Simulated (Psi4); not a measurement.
# GeF2 (SMILES [F][Ge][F]): B2PLYP/def2-TZVPP (density fitting for correlation), part 2 of 2

Psi4 1.11.

**3. The distorted shape**

Contents of input.json:

```json
{
  "schema_name": "qcschema_input",
  "schema_version": 1,
  "molecule": {
    "schema_name": "qcschema_molecule",
    "schema_version": 2,
    "symbols": ["F", "Ge", "F"],
    "geometry": [-1.64956461, -2.31074199, -1.17192688, 1.2047004, -0.55784715, 0.60509031, 0.05215644, 2.51730417, 0.31010406],
    "molecular_charge": 0,
    "molecular_multiplicity": 1,
    "fix_symmetry": "c1",
    "fix_com": true,
    "fix_orientation": true
  },
  "driver": "energy",
  "model": {
    "method": "b2plyp",
    "basis": "def2-TZVPP"
  },
  "keywords": {
    "reference": "rks",
    "puream": true,
    "e_convergence": 1e-09,
    "d_convergence": 1e-08,
    "scf_type": "pk",
    "dft_radial_points": 99,
    "dft_spherical_points": 590,
    "num_frozen_docc": 11
  }
}
```

Started as:

```sh
$ psi4 --qcschema input.json -n 1 --memory 1600MB
```

stdout:

```text
Psi4 1.11 release

   => Loading Basis Set <=

    Name: DEF2-TZVPP
    Role: ORBITAL
    Keyword: BASIS

         ---------------------------------------------------------
                                   SCF
                              RKS Reference
                        1 Threads,   1525 MiB Core
         ---------------------------------------------------------

  ==> Geometry <==

    Molecular point group: c1
    Full point group: C1

    Geometry (in Bohr), charge = 0, multiplicity = 1:

       Center              X                  Y                   Z               Mass
    ------------   -----------------  -----------------  -----------------  -----------------
         F           -1.649564610000    -2.310741990000    -1.171926880000    18.998403162730
         GE           1.204700400000    -0.557847150000     0.605090310000    73.921177761000
         F            0.052156440000     2.517304170000     0.310104060000    18.998403162730

  Running in c1 symmetry.

  Rotational constants: A =      0.32797  B =      0.21867  C =      0.13120 [cm^-1]
  Rotational constants: A =   9832.26743  B =   6555.61198  C =   3933.18309 [MHz]
  Nuclear repulsion =  178.498649809731148

  Charge       = 0
  Multiplicity = 1
  Electrons    = 50
  Nalpha       = 25
  Nbeta        = 25

  ==> Algorithm <==

  SCF Algorithm Type is PK.
  DIIS enabled.
  MOM disabled.
  Fractional occupation disabled.
  Guess Type is SAD.
  Energy threshold   = 1.00e-09
  Density threshold  = 1.00e-08
  Integral threshold = 1.00e-12

  ==> Primary Basis <==

  Basis Set: DEF2-TZVPP
    Blend: DEF2-TZVPP
    Number of shells: 38
    Number of basis functions: 110
    Number of Cartesian functions: 127
    Spherical Harmonics?: true
    Max angular momentum: 3

  ==> DFT Potential <==

   => LibXC <=

    Version 7.1.2

   => Composite Functional: B2PLYP <=

    B2PLYP Double Hybrid Exchange-Correlation Functional

    Deriv               =              1
    GGA                 =           TRUE
    Meta                =          FALSE

    Exchange Hybrid     =           TRUE
    MP2 Hybrid          =           TRUE

   => Exchange Functionals <=

    0.4700     XC_GGA_X_B88

   => Exact (HF) Exchange <=

    0.5300               HF

   => Correlation Functionals <=

    0.7300     XC_GGA_C_LYP

   => MP2 Correlation <=

    0.2700       MP2

   => LibXC Density Thresholds  <==

    XC_GGA_C_LYP:  1.00E-14
    XC_GGA_X_B88:  1.00E-15

   => Molecular Quadrature <=

    Radial Scheme          =       TREUTLER
    Pruning Scheme         =           NONE
    Nuclear Scheme         =       TREUTLER

    Blocking Scheme        =         OCTREE
    BS radius alpha        =              1
    Pruning alpha          =              1
    Radial Points          =             99
    Spherical Points       =            590
    Total Points           =         167457
    Total Blocks           =           1303
    Max Points             =            256
    Max Functions          =            107
    Weights Tolerance      =       1.00E-15

  ==> Integral Setup <==

  Using in-core PK algorithm.
   Calculation information:
      Number of atoms:                   3
      Number of AO shells:              38
      Number of primitives:             78
      Number of atomic orbitals:       127
      Number of basis functions:       110

      Integral cutoff                 1.00e-12
      Number of threads:                 1

  Performing in-core PK
  Using 37277130 doubles for integral storage.
  We computed 231816 shell quartets total.
  Whereas there are 274911 unique shell quartets.

  ==> DiskJK: Disk-Based J/K Matrices <==

    J tasked:                  Yes
    K tasked:                  Yes
    wK tasked:                  No
    Memory [MiB]:             1117
    Schwarz Cutoff:          1E-12

  Cached 6.7% of DFT collocation blocks in 0.023 [GiB].

  Minimum eigenvalue in the overlap matrix is 8.0163887085E-03.
  Reciprocal condition number of the overlap matrix is 2.0077078639E-03.
    Using symmetric orthogonalization.

  ==> Pre-Iterations <==

  SCF Guess: Superposition of Atomic Densities via on-the-fly atomic UHF (no occupation information).

   -------------------------
    Irrep   Nso     Nmo
   -------------------------
     A        110     110
   -------------------------
    Total     110     110
   -------------------------

  ==> Iterations <==

                        Total Energy        Delta E     RMS |[F,P]|

   @RKS iter SAD: -2271.73549540776185   -2.27174e+03   0.00000e+00
   @RKS iter   1: -2275.04767271443006   -3.31218e+00   2.49763e-02 ADIIS/DIIS
   @RKS iter   2: -2274.87462335172404    1.73049e-01   2.97041e-02 ADIIS/DIIS
   @RKS iter   3: -2276.13479717024393   -1.26017e+00   6.18786e-04 ADIIS/DIIS
   @RKS iter   4: -2276.13472133311234    7.58371e-05   6.65574e-04 ADIIS/DIIS
   @RKS iter   5: -2276.13620659506387   -1.48526e-03   6.20880e-05 DIIS
   @RKS iter   6: -2276.13622190461138   -1.53095e-05   1.13601e-05 DIIS
   @RKS iter   7: -2276.13622227326459   -3.68653e-07   7.67749e-06 DIIS
   @RKS iter   8: -2276.13622248744468   -2.14180e-07   1.29695e-06 DIIS
   @RKS iter   9: -2276.13622249660966   -9.16498e-09   1.96895e-07 DIIS
   @RKS iter  10: -2276.13622249712262   -5.12955e-10   3.94521e-08 DIIS
   @RKS iter  11: -2276.13622249715445   -3.18323e-11   9.94042e-09 DIIS
  Energy and wave function converged.

  ==> Post-Iterations <==

   Electrons on quadrature grid:
      Ntotal   =   49.9999971764 ; deviation = -2.824e-06

    Orbital Energies [Eh]
    ---------------------

    Doubly Occupied:

       1A   -401.550078     2A    -50.846762     3A    -45.187660
       4A    -45.186305     5A    -45.185210     6A    -25.352489
       7A    -25.286332     8A     -6.704032     9A     -4.795813
      10A     -4.790721    11A     -4.788014    12A     -1.479756
      13A     -1.471221    14A     -1.471029    15A     -1.468332
      16A     -1.463728    17A     -1.328490    18A     -1.245292
      19A     -0.635433    20A     -0.529817    21A     -0.524356
      22A     -0.500818    23A     -0.444746    24A     -0.443194
      25A     -0.385664

    Virtual:

      26A     -0.075685    27A      0.009691    28A      0.045035
      29A      0.241148    30A      0.251513    31A      0.265213
      32A      0.275966    33A      0.309570    34A      0.313669
      35A      0.339809    36A      0.351831    37A      0.417197
      38A      0.632010    39A      0.669074    40A      0.709280
      41A      0.740793    42A      0.742540    43A      0.769808
      44A      0.909159    45A      0.916869    46A      0.928705
      47A      0.939229    48A      1.026595    49A      1.056121
      50A      1.057379    51A      1.065744    52A      1.116718
      53A      1.126141    54A      1.166525    55A      1.168810
      56A      1.322365    57A      1.396255    58A      2.111172
      59A      2.113569    60A      2.159323    61A      2.179678
      62A      2.302129    63A      2.326233    64A      2.394912
      65A      2.445327    66A      2.489162    67A      2.592833
      68A      2.712399    69A      2.733170    70A      2.738203
      71A      2.808084    72A      2.859206    73A      3.421499
      74A      3.437386    75A      3.461924    76A      3.477336
      77A      3.554978    78A      3.621485    79A      3.846268
      80A      4.089639    81A      4.130384    82A      4.144011
      83A      4.659407    84A      5.516638    85A      7.074887
      86A      7.075337    87A      7.077245    88A      7.077548
      89A      7.107917    90A      7.109070    91A      7.144439
      92A      7.147807    93A      7.147992    94A      7.151985
      95A      7.152277    96A      7.170749    97A      7.188178
      98A      7.202295    99A      8.512609   100A      8.516030
     101A      8.570019   102A      8.571211   103A      8.667519
     104A      8.675368   105A      8.735418   106A      8.785456
     107A      8.981994   108A      9.090135   109A     57.469570
     110A     57.538912

    Final Occupation by Irrep:
              A
    DOCC [    25 ]
    NA   [    25 ]
    NB   [    25 ]

  @RKS Final Energy: -2276.13622249715445

   => Energetics <=

    Nuclear Repulsion Energy =            178.4986498097311483
    One-Electron Energy =               -3529.4261919833011234
    Two-Electron Energy =                1122.4122606717526196
    DFT Exchange-Correlation Energy =     -47.6209409953370226
    Empirical Dispersion Energy =           0.0000000000000000
    VV10 Nonlocal Energy =                  0.0000000000000000
    Total Energy =                      -2276.1362224971544492

Computation Completed

Properties will be evaluated at   0.000000,   0.000000,   0.000000 [a0]

Properties computed using the SCF density matrix

 Multipole Moments:

 ------------------------------------------------------------------------------------
     Multipole            Electronic (a.u.)      Nuclear  (a.u.)        Total (a.u.)
 ------------------------------------------------------------------------------------

 L = 1.  Multiply by 2.5417464519 to convert [e a0] to [Debye]
 Dipole X            :        -22.7936881           24.1737393            1.3800512
 Dipole Y            :         15.9425002          -15.9920492           -0.0495490
 Dipole Z            :        -10.8474947           11.6064845            0.7589899
 Magnitude           :                                                    1.5757735

 ------------------------------------------------------------------------------------

	total time  =          6 seconds =       0.10 minutes

   => Loading Basis Set <=

    Name: (DEF2-TZVPP AUX)
    Role: RIFIT
    Keyword: DF_BASIS_MP2

	 --------------------------------------------------------
	                          DF-MP2
	      2nd-Order Density-Fitted Moller-Plesset Theory
	              RMP2 Wavefunction,   1 Threads

	 --------------------------------------------------------

   => Auxiliary Basis Set <=

  Basis Set: (DEF2-TZVPP AUX)
    Blend: DEF2-TZVPP-RI
    Number of shells: 81
    Number of basis functions: 311
    Number of Cartesian functions: 406
    Spherical Harmonics?: true
    Max angular momentum: 5

	 --------------------------------------------------------
	                 NBF =   110, NAUX =   311
	 --------------------------------------------------------
	   CLASS    FOCC     OCC    AOCC    AVIR     VIR    FVIR
	   PAIRS      11      25      14      85      85       0
	 --------------------------------------------------------

	-----------------------------------------------------------
	 ==================> DF-MP2 Energies <====================
	-----------------------------------------------------------
	 Reference Energy          =   -2276.1362224971544492 [Eh]
	 Singles Energy            =      -0.0000000000000000 [Eh]
	 Same-Spin Energy          =      -0.2500652917213380 [Eh]
	 Opposite-Spin Energy      =      -0.6382473450059706 [Eh]
	 Correlation Energy        =      -0.8883126367273085 [Eh]
	 Total Energy              =   -2277.0245351338817272 [Eh]
	-----------------------------------------------------------
	 ================> DF-SCS-MP2 Energies <==================
	-----------------------------------------------------------
	 SCS Same-Spin Scale       =       0.3333333333333333 [-]
	 SCS Opposite-Spin Scale   =       1.2000000000000000 [-]
	 SCS Same-Spin Energy      =      -0.0833550972404460 [Eh]
	 SCS Opposite-Spin Energy  =      -0.7658968140071647 [Eh]
	 SCS Correlation Energy    =      -0.8492519112476107 [Eh]
	 SCS Total Energy          =   -2276.9854744084018421 [Eh]
	-----------------------------------------------------------

    B2PLYP Energy Summary
    ---------------------
    DFT Reference Energy                  = -2276.1362224971544492
    Scaled MP2 Correlation                =    -0.2398444119163733
    @Final double-hybrid DFT total energy = -2276.3760669090706870

	total time  =          0 seconds =       0.00 minutes

    Psi4 run time: 0:00:06.20
```

The result, in JSON:

```text
{
 "driver": "energy",
 "model": {
  "method": "b2plyp",
  "basis": "def2-TZVPP"
 },
 "success": true,
 "return_result": -2276.3760669090707,
 "properties": {
  "calcinfo_nbasis": 110,
  "calcinfo_nmo": 110,
  "calcinfo_nalpha": 25,
  "calcinfo_nbeta": 25,
  "calcinfo_natom": 3,
  "nuclear_repulsion_energy": 178.49864980973115,
  "return_energy": -2276.3760669090707,
  "scf_one_electron_energy": -3529.426191983301,
  "scf_two_electron_energy": 1122.4122606717526,
  "scf_xc_energy": -47.62094099533702,
  "scf_dipole_moment": [1.3800511892194116, -0.04954899607047558, 0.7589898769014027],
  "scf_total_energy": -2276.1362224971544,
  "scf_iterations": 11
 }
}
```

It took 7.2 s on 1 thread of Intel Xeon 6975P-C (Granite Rapids), shared host; peak memory 0.54 GiB.

**4. What came out**

The summary covers parts 1 to 2.

Level: B2PLYP/def2-TZVPP (density fitting for correlation), 11 core orbitals frozen.

| quantity | value |
| --- | --- |
| first shape: total energy | -2276.39559 Eh |
| first shape: HOMO energy (SCF part's orbitals) | -10.07 eV |
| first shape: LUMO energy (SCF part's orbitals) | -1.49 eV |
| first shape: HOMO–LUMO gap (SCF part's orbitals) | 8.57 eV |
| distorted shape: total energy | -2276.37607 Eh |
| distorted shape: HOMO energy (SCF part's orbitals) | -10.49 eV |
| distorted shape: LUMO energy (SCF part's orbitals) | -2.06 eV |
| distorted shape: HOMO–LUMO gap (SCF part's orbitals) | 8.43 eV |
| energy change with the F1–Ge2 bond stretched from 1.745 to 2.007 Å | 0.531 eV |

**Reading.** With the F1–Ge2 bond stretched from 1.745 to 2.007 Å the energy rises by 0.53 eV (12.2 kcal/mol). The first shape isn't relaxed at this level, so the change isn't measured from a minimum.
